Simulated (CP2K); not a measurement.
# B3N3H6 (borazine): GFN1-xTB

Aim: the vertical singlet–triplet gap of B3N3H6 (borazine) at GFN1-xTB, from 2 runs. 

The results are computed with CP2K 2026.2.

3 further runs of the same task are left out: 2 that didn't finish, 1 set aside as unsound or not needed.

### Step 1. The system as given

B3N3H6 has 12 atoms, charge 0, and is taken as a singlet. As SMILES, `B1NBNBN1`. The coordinates come from a PBE0-D4/def2-TZVP relaxation. This is one conformer, not always the lowest.

Bond lengths: B1–N2 1.425 Å, N2–B3 1.425 Å, B3–N4 1.425 Å, N4–B5 1.425 Å, B1–N6 1.425 Å, B5–N6 1.425 Å, B1–H7 1.197 Å, N2–H8 1.006 Å, B3–H9 1.197 Å, N4–H10 1.006 Å, B5–H11 1.197 Å, N6–H12 1.006 Å. Some angles: B1–N2–B3 122.9°, N2–B1–N6 117.1°, N2–B3–N4 117.1°, B3–N4–B5 122.9°, N4–B5–N6 117.1°, B1–N6–B5 122.9°, B1–N2–H8 118.6°, B3–N2–H8 118.6°, N2–B1–H7 121.4°, N6–B1–H7 121.4°.

### Step 2. The energy at GFN1-xTB

Contents of molecule.xyz:

```xyz
12

B     -0.725600    -1.223220     0.253660
N      0.524170    -0.956610     0.883320
B      1.265120     0.238610     0.655490
N      0.704960     1.188460    -0.246430
B     -0.539530     0.984630    -0.909140
N     -1.229160    -0.231820    -0.636840
H     -1.326890    -2.236960     0.463830
H      0.899850    -1.642240     1.516360
H      2.313570     0.436330     1.198680
H      1.210210     2.040210    -0.423070
H     -0.986620     1.800580    -1.662600
H     -2.110080    -0.397960    -1.093280
```

Contents of calc.inp:

```
&GLOBAL
  PROJECT_NAME calc
  RUN_TYPE ENERGY
  PRINT_LEVEL MEDIUM
&END GLOBAL

&FORCE_EVAL
  METHOD Quickstep
  &DFT
    &QS
      METHOD XTB
      EPS_DEFAULT 1.0E-10
      &XTB
        GFN_TYPE 1
        CHECK_ATOMIC_CHARGES F
      &END XTB
    &END QS
    &POISSON
      PERIODIC NONE
      POISSON_SOLVER ANALYTIC
    &END POISSON
    &SCF
      SCF_GUESS ATOMIC
      EPS_SCF 1.0E-06
      MAX_SCF 150
      &DIAGONALIZATION
        ALGORITHM STANDARD
      &END DIAGONALIZATION
      &MIXING
        METHOD DIRECT_P_MIXING
        ALPHA 0.4
      &END MIXING
    &END SCF
    &PRINT
      &MOMENTS
        PERIODIC F
        REFERENCE COM
        MAX_MOMENT 1
      &END MOMENTS
      &MO ON
        ENERGIES T
        OCCUPATION_NUMBERS T
        NDIGITS 6
        &EACH
          QS_SCF 0
        &END EACH
        ADD_LAST NUMERIC
      &END MO
      &HIRSHFELD OFF
      &END HIRSHFELD
    &END PRINT
  &END DFT
  &SUBSYS
    &CELL
      ABC 20.4 20.3 19.2
      PERIODIC NONE
    &END CELL
    &TOPOLOGY
      COORD_FILE_NAME molecule.xyz
      COORD_FILE_FORMAT XYZ
      &CENTER_COORDINATES
      &END CENTER_COORDINATES
    &END TOPOLOGY
  &END SUBSYS
&END FORCE_EVAL
```

The run is started by

```bash
$ OMP_NUM_THREADS=1 cp2k.psmp -i calc.inp > calc.out 2>&1
```

The log of the run:

```text
CP2K| version string:                                       CP2K version 2026.2
[...]
 GLOBAL| Method name                                                        CP2K
[...]
 GLOBAL| Run type                                                         ENERGY
[...]
                             - Atoms:                                         12
[...]
                             - Spherical basis functions:                     36
[...]
 Number of electrons:                                                         30
[...]
     1 P_Mix/Diag. 0.40E+00    0.0     0.50204274       -17.0969209916 -1.71E+01
[...]
     9 DIIS/Diag.  0.11E-06    0.0     0.00000011       -17.2015816334 -1.09E-07
  *** SCF run converged in     9 steps ***
[...]
 TB_DIPOLE| Moment [Debye]         -0.00003946       0.00005257      -0.00007205
 TB_DIPOLE| Derivative [a.u.]       0.00000000       0.00000000       0.00000000
[...]
 ENERGY| Total FORCE_EVAL ( QS ) energy [hartree]            -17.201581633405691
[...]
```

Wall time 0.3 s (1 thread of Arm Neoverse V2, shared host).

### Step 3. The triplet

molecule.xyz is that of step 2.

Contents of gas.inp:

```
&FORCE_EVAL
  METHOD Quickstep
  &DFT
    MULTIPLICITY 3
    UKS T
    # Quickstep
    &QS
      METHOD XTB
      EPS_DEFAULT 1.0E-10
      &XTB
        GFN_TYPE 1
        CHECK_ATOMIC_CHARGES F
      &END XTB
    &END QS
    &POISSON
      PERIODIC NONE
      POISSON_SOLVER ANALYTIC
    &END POISSON
    # self-consistent field
    &SCF
      SCF_GUESS ATOMIC
      EPS_SCF 1.0E-06
      MAX_SCF 40
      &OT
        MINIMIZER CG
        PRECONDITIONER FULL_SINGLE_INVERSE
      &END OT
      &OUTER_SCF
        EPS_SCF 1.0E-06
        MAX_SCF 10
      &END OUTER_SCF
    &END SCF
    # extra output
    &PRINT
      &MOMENTS
        PERIODIC F
        REFERENCE COM
        MAX_MOMENT 1
      &END MOMENTS
      &MO_CUBES
        NLUMO 3
        NHOMO -1
        WRITE_CUBE F
      &END MO_CUBES
      &HIRSHFELD OFF
      &END HIRSHFELD
    &END PRINT
  &END DFT
  &SUBSYS
    &CELL
      ABC 20.4 20.3 19.2
      PERIODIC NONE
    &END CELL
    &TOPOLOGY
      COORD_FILE_NAME molecule.xyz
      COORD_FILE_FORMAT XYZ
      &CENTER_COORDINATES
      &END CENTER_COORDINATES
    &END TOPOLOGY
  &END SUBSYS
&END FORCE_EVAL
&GLOBAL
  PROJECT gas
  RUN_TYPE ENERGY
  PRINT_LEVEL MEDIUM
&END GLOBAL
```

The run is started by

```bash
$ OMP_NUM_THREADS=1 cp2k.psmp -i gas.inp > gas.out 2>&1
```

The log of the run:

```text
CP2K| version string:                                       CP2K version 2026.2
[...]
 GLOBAL| Method name                                                        CP2K
[...]
 GLOBAL| Run type                                                         ENERGY
[...]
                             - Atoms:                                         12
[...]
                             - Spherical basis functions:                     36
[...]
 Number of electrons:                                                         16
[...]
     1 OT CG       0.80E-01    0.0     0.04136489       -16.8297224757 -1.68E+01
[...]
     8 OT CG       0.19E+00    0.0     0.00000099       -16.9728706828 -1.47E-10
  *** SCF run converged in     8 steps ***
[...]
 TB_DIPOLE| Moment [Debye]          0.09130418      -0.16637654       0.15368665
 TB_DIPOLE| Derivative [a.u.]       0.00000000       0.00000000       0.00000000
[...]
 ENERGY| Total FORCE_EVAL ( QS ) energy [hartree]            -16.972870682849322
[...]
```

Run time: 1.6 s. Hardware: 1 thread of Arm Neoverse V2, shared host.

### Step 4. What came out

At GFN1-xTB:

| quantity | value |
| --- | --- |
| singlet: total energy | -17.20158 Eh |
| singlet: dipole moment (from atomic charges alone) | 0.00 D |
| singlet: HOMO energy | -11.39 eV |
| singlet: dispersion energy | -10.77 kJ/mol |
| triplet: total energy | -16.97287 Eh |
| triplet: dipole moment (from atomic charges alone) | 0.24 D |
| triplet: HOMO energy (highest over α and β) | -5.14 eV |
| triplet: dispersion energy | -10.77 kJ/mol |
| vertical energy of the triplet above the singlet | 6.224 eV |

In words: The method runs without spin polarisation, so open shells lack the exchange term that lowers high spin: such gaps come out too high and can have the wrong sign. At this shape the triplet lies 6.22 eV (600 kJ/mol) above the singlet. The dipole (triplet) comes from point charges on the atoms alone, without atomic dipoles, so it is partial.
